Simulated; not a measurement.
# ScAl2As3: from a guess to a relaxed structure, part 3 of 4

Where does this trial cell of ScAl2As3 go when cell and atoms are let free?

DFT PBE, scalar-relativistic, plane waves, PAW.

## 5. Spin check on a coarse mesh

Input file input.yaml:

```yaml
crystal:
  lattice:
    - [4.8398204974, 0.0, 0.0]
    - [-2.4199102487, 4.1914075005, 0.0]
    - [0.0, 0.0, 5.6817007673]
  atoms:
    - { symbol: Sc, position: [0.0, 0.0, 0.0], spin: 1.0 }
    - { symbol: Al, position: [0.3333333333, 0.6666666667, 0.2608751202] }
    - { symbol: Al, position: [0.3333333333, 0.6666666667, 0.7391248798] }
    - { symbol: As, position: [0.0, 0.0, 0.5] }
    - { symbol: As, position: [0.6666666667, 0.3333333333, 0.0] }
    - { symbol: As, position: [0.6666666667, 0.3333333333, 0.5] }
basis:
  ecutwfc: 420
kpoints:
  mp_grid: { grid: [6, 6, 4] }
hamiltonian:
  xc: pbe
scf:
  occupations: { method: gaussian, width: 0.1 }
  lower_state_search: "off"
output:
  forces: true
  stress: true
  eigenvalues: true
  populations: true
magnetization:
  spin_polarized: true
```

On the command line:

```console
$ dft run input.yaml --threads 1 --pin off --max-ram 2560MiB --backend cpu --events-out ev --progress --plain --runs-dir out
```

Log, shortened:

```text
[...]
SCF converged after 16 iterations
Magnetization: 0.0000 μB (31.0000 up, 31.0000 down)
Absolute magnetization: 0.0000 μB (∫|ρ↑−ρ↓|, with the PAW one-centre terms)
Spin contamination: 0.0000 ħ² per cell (⟨S²⟩ above its minimum at these occupations)
[...]
        0.000000       0.000000      -0.051213
  P = ⅓ Tr σ = -0.0170 GPa (-0.170 kbar)
--- Band table (eV; the first three rows and the last of 42) ---
[...]
--- Löwdin populations: 6 sites ---
  site symbol       q [e]    m [muB]
     0     Sc     10.3644    -0.0000
     1     Al      3.0240     0.0000
     2     Al      3.0240     0.0000
     3     As     15.1023    -0.0000
     4     As     15.2549     0.0000
     5     As     14.9356    -0.0000
  spilling = 0.004757 (of n_electrons = 62.000000)
```

It took 35 s on 1 thread of Arm Neoverse V2, shared host; peak memory 0.42 GiB.

By site:

```
atom  Löwdin electrons
 Sc1             10.36
 Al2              3.02
 Al3              3.02
 As4             15.10
 As5             15.25
 As6             14.94
```

The Löwdin counts miss 0.29 of the 62 electrons, which the atomic orbitals do not span, so they are no charges.

The same cell is solved with trial moments on Sc. The largest site moment that stays is 0.00 μB and the cell's total 0.00 μB. The workflow keeps spin only above 0.25 μB on a site, so the next run goes without spin.

## 6. Final relaxation

The end of the coarse run is made exact in the group found at a tolerance of 0.06 Å and reduced to its primitive cell.

Input file input.yaml:

```yaml
crystal:
  lattice:
    - [4.8398204974, 0.0, 0.0]
    - [-2.4199102487, 4.1914075005, 0.0]
    - [0.0, 0.0, 5.6817007673]
  atoms:
    - { symbol: Sc, position: [0.0, 0.0, 0.0] }
    - { symbol: Al, position: [0.3333333333, 0.6666666667, 0.2608751202] }
    - { symbol: Al, position: [0.3333333333, 0.6666666667, 0.7391248798] }
    - { symbol: As, position: [0.0, 0.0, 0.5] }
    - { symbol: As, position: [0.6666666667, 0.3333333333, 0.0] }
    - { symbol: As, position: [0.6666666667, 0.3333333333, 0.5] }
basis:
  ecutwfc: 420
kpoints:
  mp_grid: { grid: [12, 12, 8] }
hamiltonian:
  xc: pbe
scf:
  occupations: { method: gaussian, width: 0.1 }
output:
  forces: true
  stress: true
  eigenvalues: true
  write_density: true
  write_potential: true
  elf: true
  volumetric_format: npy
relax:
  adjacent_minimum: "off"
  f_tol: 0.01
  max_steps: 80
  cell: { stress_tol: 0.05 }
```

On the command line:

```console
$ dft run input.yaml --threads 1 --pin off --max-ram 2560MiB --backend cpu --events-out ev --progress --plain --runs-dir out
```

Log:

```text
Warning: RAYON_NUM_THREADS=1 ignored (pool sized by the plan → 1); use --threads N
[... 10 set-up lines as earlier in the session ...]
Crystal: 6 atoms, lattice volume = 115.257 Å³
Basis set: ecut = 420 eV, 2257 PW (Γ), exchange–correlation on 72×72×80 points (8 copies of the dense FFT grid, shifted against one another)
Bands: 38, of which v1, the nominal top of the filled ones, is band 31 counted from 1 (30 counted from 0)
[... 1 set-up line as earlier in the session ...]
Space group: P-6m2 (ITA 187), of the structure as read, at distance tolerance 4.9e-5 Å
k-points: 95 of 1152 (time reversal used)
[... 10 set-up lines as earlier in the session ...]
SCF iter   1: F=—  HF=-17779.693907 eV  |F-HF|=—  |Δ(HF+E_count)|=         —  Δρ=3.45e-3  dr2=1.75e-2  ethr=1.77e-3  ⟨swp⟩=5.9  Hψ=14268  notcnv=0
preconditioner: auto → Kerker (q_TF=auto, 2.460 Å⁻¹)  [metal: Δε(μ)=0.028 eV  Ē_g=6.859 eV  σ=0.100 eV  W_gap=0.16  n_scr=22 (ndim 8)  ℏωp=16.9 eV  f_vac=0.000  D(μ)=2.28/eV (n_scr^D=20)]
SCF iter   2: F=—  HF=-17779.691150 eV  |F-HF|=—  |Δ(HF+E_count)|=   2.76e-3  Δρ=1.89e-3  dr2=4.56e-3  ethr=2.82e-5  ⟨swp⟩=1.0  Hψ=4371  notcnv=0
SCF iter   3: F=—  HF=-17779.690772 eV  |F-HF|=—  |Δ(HF+E_count)|=   3.78e-4  Δρ=6.10e-4  dr2=5.59e-4  ethr=7.36e-6  ⟨swp⟩=2.0  Hψ=5372  notcnv=0
SCF iter   4: F=—  HF=-17779.690633 eV  |F-HF|=—  |Δ(HF+E_count)|=   1.39e-4  Δρ=2.18e-4  dr2=4.65e-5  ethr=9.02e-7  ⟨swp⟩=2.0  Hψ=5892  notcnv=0
SCF iter   5: F=—  HF=-17779.690590 eV  |F-HF|=—  |Δ(HF+E_count)|=   4.29e-5  Δρ=4.86e-5  dr2=3.27e-6  ethr=7.50e-8  ⟨swp⟩=2.3  Hψ=4702  notcnv=0
SCF iter   6: F=—  HF=-17779.690590 eV  |F-HF|=—  |Δ(HF+E_count)|=   3.16e-7  Δρ=1.36e-5  dr2=4.07e-7  ethr=5.27e-9  ⟨swp⟩=2.0  Hψ=6345  notcnv=0
SCF iter   7: F=-17779.690590 eV  HF=-17779.690590 eV  |F-HF|=8.43e-8  |Δ(HF+E_count)|=   7.36e-8  Δρ=4.68e-6  dr2=5.10e-8  ethr=1.61e-10  ⟨swp⟩=10.6  Hψ=23162  notcnv=0
SCF 1 converged in 7 iterations: F = -17779.690590 eV  dr2 = 5.10e-8
relax step   1: F+E_penalty+E_count = -17779.69058996 eV  Δ(F+E_penalty+E_count) = +0.000e0 eV  max|allowed force component| = 9.524e-3 eV/Å  Δτ_max = 0.0000 Å  P = +0.243 GPa  Ω = 115.257 Å³  (7 SCF iters, dr2 threshold 1.00e-7 eV, accepted)
Crystal: 6 atoms, lattice volume = 116.070 Å³
Basis set: ecut = 420 eV, 2293 PW (Γ), exchange–correlation on 72×72×80 points (8 copies of the dense FFT grid, shifted against one another)
[... 2 set-up lines as earlier in the session ...]
iter 1 solved again at ethr=3.42e-5 eV; its pass at ethr=3.10e-3 eV (dr2=2.12e-2 eV) is discarded
SCF iter   1: F=—  HF=-17779.728594 eV  |F-HF|=—  |Δ(HF+E_count)|=         —  Δρ=2.95e-3  dr2=2.14e-2  ethr=3.42e-5  ⟨swp⟩=1.0  Hψ=18952  notcnv=0
preconditioner: auto → Kerker (q_TF=auto, 2.458 Å⁻¹)  [metal: Δε(μ)=0.060 eV  Ē_g=6.832 eV  σ=0.100 eV  W_gap=0.33  n_scr=22 (ndim 8)  ℏωp=16.9 eV  f_vac=0.000  D(μ)=2.40/eV (n_scr^D=20)]
SCF iter   2: F=—  HF=-17779.725168 eV  |F-HF|=—  |Δ(HF+E_count)|=   3.43e-3  Δρ=1.69e-3  dr2=5.96e-3  ethr=3.42e-5  ⟨swp⟩=1.6  Hψ=3705  notcnv=0
SCF iter   3: F=—  HF=-17779.723679 eV  |F-HF|=—  |Δ(HF+E_count)|=   1.49e-3  Δρ=6.55e-4  dr2=1.05e-3  ethr=9.61e-6  ⟨swp⟩=2.2  Hψ=4597  notcnv=0
SCF iter   4: F=—  HF=-17779.723464 eV  |F-HF|=—  |Δ(HF+E_count)|=   2.15e-4  Δρ=1.63e-4  dr2=2.64e-5  ethr=1.69e-6  ⟨swp⟩=2.2  Hψ=6095  notcnv=0
SCF iter   5: F=—  HF=-17779.723445 eV  |F-HF|=—  |Δ(HF+E_count)|=   1.84e-5  Δρ=6.68e-5  dr2=5.06e-6  ethr=4.25e-8  ⟨swp⟩=2.0  Hψ=6463  notcnv=0
SCF iter   6: F=-17779.723444 eV  HF=-17779.723444 eV  |F-HF|=1.82e-7  |Δ(HF+E_count)|=   8.24e-7  Δρ=2.00e-5  dr2=5.92e-7  ethr=9.68e-10  ⟨swp⟩=7.2  Hψ=26440  notcnv=0
SCF 2 converged in 6 iterations: F = -17779.723444 eV  dr2 = 5.92e-7
relax step   2: F+E_penalty+E_count = -17779.72344418 eV  Δ(F+E_penalty+E_count) = -3.285e-2 eV  max|allowed force component| = 1.885e-3 eV/Å  Δτ_max = 0.0097 Å  P = -0.199 GPa  Ω = 116.070 Å³  energy of the carried Pulay correction = -1.319e-4 eV  (6 SCF iters, dr2 threshold 6.00e-7 eV, accepted)
Crystal: 6 atoms, lattice volume = 115.602 Å³
Basis set: ecut = 420 eV, 2281 PW (Γ), exchange–correlation on 72×72×80 points (8 copies of the dense FFT grid, shifted against one another)
iter 1 solved again at ethr=1.67e-6 eV; its pass at ethr=3.10e-3 eV (dr2=1.04e-3 eV) is discarded
SCF iter   1: F=—  HF=-17779.723969 eV  |F-HF|=—  |Δ(HF+E_count)|=         —  Δρ=5.08e-4  dr2=1.03e-3  ethr=1.67e-6  ⟨swp⟩=2.0  Hψ=14441  notcnv=0
preconditioner: auto → Kerker (q_TF=auto, 2.459 Å⁻¹)  [metal: Δε(μ)=0.073 eV  Ē_g=6.828 eV  σ=0.100 eV  W_gap=0.38  n_scr=22 (ndim 8)  ℏωp=16.9 eV  f_vac=0.000  D(μ)=2.29/eV (n_scr^D=20)]
SCF iter   2: F=—  HF=-17779.723868 eV  |F-HF|=—  |Δ(HF+E_count)|=   1.01e-4  Δρ=2.82e-4  dr2=3.68e-4  ethr=1.67e-6  ⟨swp⟩=1.1  Hψ=3624  notcnv=0
SCF iter   3: F=—  HF=-17779.723809 eV  |F-HF|=—  |Δ(HF+E_count)|=   5.91e-5  Δρ=3.68e-5  dr2=4.87e-6  ethr=5.94e-7  ⟨swp⟩=2.0  Hψ=4036  notcnv=0
SCF iter   4: F=—  HF=-17779.723792 eV  |F-HF|=—  |Δ(HF+E_count)|=   1.71e-5  Δρ=1.23e-5  dr2=2.86e-7  ethr=7.85e-9  ⟨swp⟩=2.0  Hψ=6011  notcnv=0
iter 5 did not close the SCF: its close was put off for the readings that it lacked (scf_convergence_deferred on its scf_iter line)
SCF iter   5: F=-17779.723791 eV  HF=-17779.723791 eV  |F-HF|=3.61e-8  |Δ(HF+E_count)|=   2.09e-7  Δρ=5.86e-6  dr2=6.19e-8  ethr=4.62e-10  ⟨swp⟩=2.0  Hψ=6395  notcnv=0
SCF iter   6: F=-17779.723791 eV  HF=-17779.723791 eV  |F-HF|=2.20e-9  |Δ(HF+E_count)|=   1.21e-8  Δρ=1.83e-6  dr2=5.61e-9  ethr=9.98e-11  ⟨swp⟩=5.4  Hψ=21975  notcnv=0
SCF 3 converged in 6 iterations: F = -17779.723791 eV  dr2 = 5.61e-9
relax step   3: F+E_penalty+E_count = -17779.72379136 eV  Δ(F+E_penalty+E_count) = -3.472e-4 eV  max|allowed force component| = 7.865e-4 eV/Å  Δτ_max = 0.0001 Å  P = +0.076 GPa  Ω = 115.602 Å³  energy of the carried Pulay correction = -4.535e-5 eV  (6 SCF iters, dr2 threshold 1.76e-7 eV, accepted)
Crystal: 6 atoms, lattice volume = 115.737 Å³
iter 1 solved again at ethr=1.28e-7 eV; its pass at ethr=3.10e-3 eV (dr2=7.94e-5 eV) is discarded
SCF iter   1: F=—  HF=-17779.723824 eV  |F-HF|=—  |Δ(HF+E_count)|=         —  Δρ=1.39e-4  dr2=7.90e-5  ethr=1.28e-7  ⟨swp⟩=2.0  Hψ=14327  notcnv=0
preconditioner: auto → Kerker (q_TF=auto, 2.459 Å⁻¹)  [metal: Δε(μ)=0.068 eV  Ē_g=6.831 eV  σ=0.100 eV  W_gap=0.36  n_scr=22 (ndim 8)  ℏωp=16.9 eV  f_vac=0.000  D(μ)=2.30/eV (n_scr^D=20)]
SCF iter   2: F=—  HF=-17779.723800 eV  |F-HF|=—  |Δ(HF+E_count)|=   2.36e-5  Δρ=7.68e-5  dr2=2.81e-5  ethr=1.27e-7  ⟨swp⟩=1.1  Hψ=3627  notcnv=0
SCF iter   3: F=—  HF=-17779.723792 eV  |F-HF|=—  |Δ(HF+E_count)|=   7.87e-6  Δρ=1.06e-5  dr2=3.68e-7  ethr=4.54e-8  ⟨swp⟩=2.0  Hψ=4027  notcnv=0
SCF iter   4: F=—  HF=-17779.723795 eV  |F-HF|=—  |Δ(HF+E_count)|=   3.06e-6  Δρ=3.62e-6  dr2=2.88e-8  ethr=5.94e-10  ⟨swp⟩=2.0  Hψ=6479  notcnv=0
iter 5 did not close the SCF: its close was put off for the readings that it lacked (scf_convergence_deferred on its scf_iter line)
SCF iter   5: F=-17779.723795 eV  HF=-17779.723795 eV  |F-HF|=2.58e-9  |Δ(HF+E_count)|=   2.34e-8  Δρ=1.69e-6  dr2=5.13e-9  ethr=4.65e-11  ⟨swp⟩=2.0  Hψ=6481  notcnv=0
SCF iter   6: F=-17779.723795 eV  HF=-17779.723795 eV  |F-HF|=1.02e-10  |Δ(HF+E_count)|=  9.39e-10  Δρ=4.58e-7  dr2=2.83e-10  ethr=8.28e-12  ⟨swp⟩=5.0  Hψ=19290  notcnv=0
SCF 4 converged in 6 iterations: F = -17779.723795 eV  dr2 = 2.83e-10
relax step   4: F+E_penalty+E_count = -17779.72379529 eV  Δ(F+E_penalty+E_count) = -3.925e-6 eV  max|allowed force component| = 1.152e-3 eV/Å  Δτ_max = 0.0004 Å  P = -0.006 GPa  Ω = 115.737 Å³  energy of the carried Pulay correction = -7.059e-5 eV  (6 SCF iters, dr2 threshold 1.49e-8 eV, accepted)
Initial wavefunctions: pseudopotential atomic-orbital guess (no wavefunctions were taken with the density)
iter 1 solved again at ethr=4.04e-8 eV; its pass at ethr=3.10e-3 eV (dr2=2.51e-5 eV) is discarded
SCF iter   1: F=—  HF=-17779.723946 eV  |F-HF|=—  |Δ(HF+E_count)|=         —  Δρ=2.32e-5  dr2=5.77e-8  ethr=4.04e-8  ⟨swp⟩=3.0  Hψ=22622  notcnv=0
preconditioner: auto → Kerker (q_TF=auto, 2.459 Å⁻¹)  [metal: Δε(μ)=0.068 eV  Ē_g=6.829 eV  σ=0.100 eV  W_gap=0.36  n_scr=22 (ndim 8)  ℏωp=16.9 eV  f_vac=0.000  D(μ)=2.30/eV (n_scr^D=20)]
SCF iter   2: F=—  HF=-17779.723930 eV  |F-HF|=—  |Δ(HF+E_count)|=   1.63e-5  Δρ=1.22e-5  dr2=1.60e-8  ethr=9.30e-11  ⟨swp⟩=2.0  Hψ=6600  notcnv=0
SCF iter   3: F=—  HF=-17779.723930 eV  |F-HF|=—  |Δ(HF+E_count)|=   2.85e-7  Δρ=1.72e-6  dr2=4.29e-10  ethr=2.58e-11  ⟨swp⟩=2.0  Hψ=6576  notcnv=0
iter 4 did not close the SCF: its close was put off for the readings that it lacked (scf_convergence_deferred on its scf_iter line)
SCF iter   4: F=-17779.723930 eV  HF=-17779.723930 eV  |F-HF|=3.64e-12  |Δ(HF+E_count)|=   4.76e-9  Δρ=2.74e-7  dr2=4.82e-11  ethr=1.00e-12  ⟨swp⟩=2.0  Hψ=6483  notcnv=0
iter 5 did not close the SCF: its close was put off for the readings that it lacked (scf_convergence_deferred on its scf_iter line)
SCF iter   5: F=-17779.723930 eV  HF=-17779.723930 eV  |F-HF|=0.00e0  |Δ(HF+E_count)|=  1.46e-11  Δρ=1.03e-7  dr2=8.66e-12  ethr=1.00e-12  ⟨swp⟩=1.0  Hψ=3610  notcnv=0
iter 6 did not close the SCF: its close was put off for the readings that it lacked (scf_convergence_deferred on its scf_iter line)
SCF iter   6: F=-17779.723930 eV  HF=-17779.723930 eV  |F-HF|=3.64e-12  |Δ(HF+E_count)|=    0.00e0  Δρ=2.25e-8  dr2=7.88e-13  ethr=1.00e-12  ⟨swp⟩=1.0  Hψ=3610  notcnv=0
iter 7 did not close the SCF: its close was put off for the readings that it lacked (scf_convergence_deferred on its scf_iter line)
SCF iter   7: F=-17779.723930 eV  HF=-17779.723930 eV  |F-HF|=3.64e-12  |Δ(HF+E_count)|=    0.00e0  Δρ=7.80e-9  dr2=8.83e-14  ethr=1.00e-12  ⟨swp⟩=1.0  Hψ=3610  notcnv=0
SCF iter   8: F=-17779.723930 eV  HF=-17779.723930 eV  |F-HF|=0.00e0  |Δ(HF+E_count)|=  3.64e-12  Δρ=3.21e-9  dr2=1.16e-14  ethr=1.00e-12  ⟨swp⟩=3.0  Hψ=12908  notcnv=0
SCF 5 converged in 8 iterations: F = -17779.723930 eV  dr2 = 1.16e-14
relax step   5: F+E_penalty+E_count = -17779.72393028 eV  Δ(F+E_penalty+E_count) = -1.350e-4 eV  max|allowed force component| = 1.056e-3 eV/Å  Δτ_max = 0.0000 Å  P = -0.004 GPa  Ω = 115.737 Å³  stress off target by 2.23e-2 GPa  SCF on the basis re-selected at this cell (its energy is not comparable with the rows above)  (8 SCF iters)
basis re-selected at this cell: Δ(F+E_penalty+E_count) = -1.350e-4 eV, ΔP = +0.001 GPa vs the last step (what re-selecting the basis moved, of the pressure what is left beyond the Pulay correction that the steps carried, after the strain that the cell walked since its last selection, with what the two solves' SCF thresholds leave and, on support functions, any second-order correction that the steps lacked; it is no measure of the basis error at this ecutwfc). This SCF's stress stands 2.23e-2 GPa from its target on what of the cell is left free (relax.cell.stress_tol is 5.00e-2 GPa) and its largest allowed force component is 1.06e-3 eV/Å (relax.f_tol is 1.00e-2 eV/Å): within both
SCF converged after 8 iterations
Free energy (F): -17779.723930 eV
Harris-Foulkes:  -17779.723930 eV  (|F-HF|=0.00e0)
Internal energy: -17779.712440 eV  (E = F + TS)
E sigma→0 (E₀):  -17779.718185 eV
Entropy (-TS):   -0.011490 eV (-1.915 meV/atom)
Fermi energy:    10.536338 eV
--- Per-component energies (eV) ---
  E_band       = -820.973565
  E_kinetic    = 612.111547
  E_local      = -6593.138251  (includes V_loc(G=0)·N_el)
  E_nonlocal   = -1908.164026
  E_hartree    = 3458.769097
  E_xc         = -421.645246
  E_vxc        = -425.025317  (∫ρ·V_xc dr)
  E_paw        = -7393.597872  (= ΣΔE_a)
  E_vpaw       = 575.704259  (= ΣTr[D̂ρ^β])
  E_aug_tail   = 0.000027  (compensation charges beyond the density's cutoff)
  E_ewald      = -5534.047716
  E_smearing   = -0.011490  (= −TS)
  E_closure    = 0.000000  (closes the sum)
  Σ components = -17779.723930   (vs F -17779.723930, Δ=0.00e0)
--- Forces (eV/Å), atoms counted from 1 ---
  atom   1  Sc     0.00000000    -0.00000000     0.00000000
  atom   2  Al     0.00000000     0.00000000    -0.00105626
  atom   3  Al     0.00000000     0.00000000     0.00105626
  atom   4  As     0.00000000     0.00000000     0.00000000
  atom   5  As    -0.00000000     0.00000000     0.00000000
  atom   6  As    -0.00000000    -0.00000000     0.00000000
  max |Σ_I F_I| component: 5.55e-17 eV/Å
--- Stress (GPa, compression-positive) ---
        0.004497      -0.000000       0.000000
        0.000000       0.004497       0.000000
        0.000000       0.000000      -0.022296
  P = ⅓ Tr σ = -0.0044 GPa (-0.044 kbar)
--- Band table (eV; the first three rows and the last of 95) ---
  k-point 0: bands = ["-39.3768", "-25.6735", "-25.6658", "-25.6658", "-25.6587", "-25.6587", "-25.4651", "-25.4651", "-25.3468", "-25.3468", "-25.3169", "-25.0838", "-25.0536", "-25.0536", "-24.9751", "-24.9751", "-18.0295", "-18.0295", "-18.0223", "-3.1424", "-0.0887", "2.1996", "4.1666", "5.9757", "6.1448", "6.1448", "7.3600", "7.3600", "9.1408", "9.4536", "9.4536", "9.5421", "10.9147", "10.9147", "12.0955", "12.5067", "12.8402", "12.8402"]
  k-point 1: bands = ["-39.3768", "-25.6732", "-25.6658", "-25.6658", "-25.6587", "-25.6587", "-25.4651", "-25.4651", "-25.3468", "-25.3468", "-25.3171", "-25.0841", "-25.0536", "-25.0536", "-24.9751", "-24.9751", "-18.0295", "-18.0295", "-18.0222", "-3.0892", "-0.2149", "2.0706", "4.5474", "6.0136", "6.1923", "6.1923", "7.3471", "7.3471", "8.6850", "9.2688", "9.2688", "9.6525", "10.9524", "10.9524", "11.9533", "12.7357", "12.7357", "13.1802"]
  k-point 2: bands = ["-39.3768", "-25.6724", "-25.6657", "-25.6657", "-25.6587", "-25.6587", "-25.4651", "-25.4651", "-25.3469", "-25.3469", "-25.3176", "-25.0849", "-25.0537", "-25.0537", "-24.9751", "-24.9751", "-18.0294", "-18.0294", "-18.0220", "-2.9426", "-0.5440", "1.9267", "5.2999", "6.1431", "6.3224", "6.3224", "7.3160", "7.3160", "8.2656", "8.8584", "8.8584", "9.2246", "11.0473", "11.0473", "12.3117", "12.5918", "12.5918", "13.5112"]
  k-point 94: bands = ["-39.3765", "-25.6716", "-25.6657", "-25.6655", "-25.6611", "-25.6587", "-25.4647", "-25.4625", "-25.3470", "-25.3468", "-25.3181", "-25.0864", "-25.0539", "-25.0539", "-24.9748", "-24.9743", "-18.0363", "-18.0343", "-18.0208", "-1.0541", "-0.7263", "-0.5322", "3.1159", "4.3127", "5.3701", "8.2286", "8.5344", "8.8913", "9.4465", "9.4815", "9.6157", "9.8901", "11.2548", "11.3360", "13.1988", "13.3244", "13.4772", "14.1015"]
--- Relaxed structure (4 steps of the walk, 4 accepted, 1 SCFs on fresh bases) ---
  F+E_penalty+E_count = -17779.72393028 eV   max|allowed force component| = 1.056e-3 eV/Å   (the final SCF, on the basis selected at the relaxed cell)
  cell:  # Å, volume = 115.7367 Å³
    - [4.9008133924793515, -8.172142965852533e-33, 0.0]
    - [-2.4504066962396758, 4.244228897094115, 0.0]
    - [0.0, 0.0, 5.564219100515706]
  atoms:
    - { symbol: Sc, position: [-1.1943526965777748e-33, -2.6937882555243054e-33, -4.929607747690686e-20] }
    - { symbol: Al, position: [0.33333333333333337, 0.6666666666666667, 0.25925043192919467] }
    - { symbol: Al, position: [0.33333333333333337, 0.6666666666666667, 0.7407495680708052] }
    - { symbol: As, position: [1.3893331055092185e-34, -6.700965809761954e-35, 0.5] }
    - { symbol: As, position: [0.6666666666666667, 0.33333333333333337, -4.929607747690686e-20] }
    - { symbol: As, position: [0.6666666666666667, 0.33333333333333337, 0.5] }
```

Wall time 3.6 min (1 thread of Arm Neoverse V2, shared host); peak memory 0.59 GiB.

Relaxation path:

```csv
step,energy from step 1 (eV/cell),largest force component (eV/Å),pressure (GPa),volume (Å³)
1,0.0000,0.0095,0.24,115.26
2,-0.0329,0.0019,-0.20,116.07
3,-0.0332,0.0008,0.08,115.60
4,-0.0332,0.0012,-0.01,115.74
5,-0.0333,0.0011,0.00,115.74
```

Step 1 is the start. Step 5 repeats the geometry before it on a plane-wave basis chosen anew for that cell, so its energy need not be comparable with the rows above.

|  | before | after | change |
| --- | --- | --- | --- |
| a (Å) | 4.840 | 4.901 | +1.3 % |
| b (Å) | 4.840 | 4.901 | +1.3 % |
| c (Å) | 5.682 | 5.564 | -2.1 % |
| volume (Å³/atom) | 19.21 | 19.29 | +0.4 % |
| shortest distance (Å) | 2.717 | 2.679 | -1.4 % |
| space group (0.01 Å) | P-6m2 | P-6m2 | same |

The run keeps the 12 symmetry operations of the start, so it could not have lowered the symmetry.

Density in a lattice plane of the grid's cell (edges 4.90 and 5.56 Å, at 1.000 of the third edge), which holds Sc and As.

Ten even steps from '0' (0.10 e/Å³) to '9' (33.84 e/Å³):
```
1110000000000000000011
1000000000000000000000
0000000000000000000000
0000000000000000000000
0000000000000000000000
0000000000000000000000
0000000000000000000000
1100000000000000000001
5410000000000000000014
9720000000000000000027
5410000000000000000014
1100000000000000000001
0000000000000000000000
0000000000000000000000
0000000000000000000000
0000000000000000000000
0000000000000000000000
1000000000000000000000
1110000000000000000011
2210000000000000000012
```
Columns run along the first of these edges and rows up along the second, over one cell in 22 and 20 even steps from the bottom left corner. Atoms in the plane (fractional): Sc at (1.00, 1.00), As at (0.00, 0.50).

ELF in the same plane.

Values, 12 rows by 10 columns:
```
0.65 0.68 0.10 0.22 0.36 0.37 0.36 0.22 0.10 0.68
0.34 0.16 0.08 0.21 0.29 0.30 0.29 0.21 0.08 0.16
0.49 0.44 0.28 0.21 0.24 0.27 0.24 0.21 0.28 0.44
0.77 0.74 0.52 0.24 0.24 0.28 0.24 0.24 0.52 0.74
0.40 0.59 0.56 0.28 0.29 0.36 0.29 0.28 0.56 0.59
0.43 0.37 0.55 0.30 0.33 0.41 0.33 0.31 0.55 0.37
0.40 0.59 0.56 0.28 0.29 0.36 0.29 0.28 0.56 0.59
0.77 0.74 0.52 0.24 0.24 0.28 0.24 0.24 0.52 0.74
0.49 0.44 0.28 0.21 0.24 0.27 0.24 0.21 0.28 0.44
0.34 0.16 0.08 0.21 0.29 0.30 0.29 0.21 0.08 0.16
0.65 0.68 0.10 0.22 0.36 0.37 0.36 0.22 0.10 0.68
0.00 0.67 0.23 0.23 0.41 0.42 0.41 0.23 0.23 0.67
```
Columns run along the first of these edges and rows up along the second, over one cell in 10 and 12 even steps from the bottom left corner. Atoms in the plane (fractional): Sc at (1.00, 1.00), As at (0.00, 0.50).

Both are smooth fields of the valence electrons: close to the nuclei they are not physical.

The highest ELF values outside the cores: 0.81 on the Al–Al line, 1.1 Å from Al; 0.79 on the As–Sc line, 1.0 Å from As; 0.65 in the shell around As, 0.9 Å from As.

(Continued in part 4 of 4.)
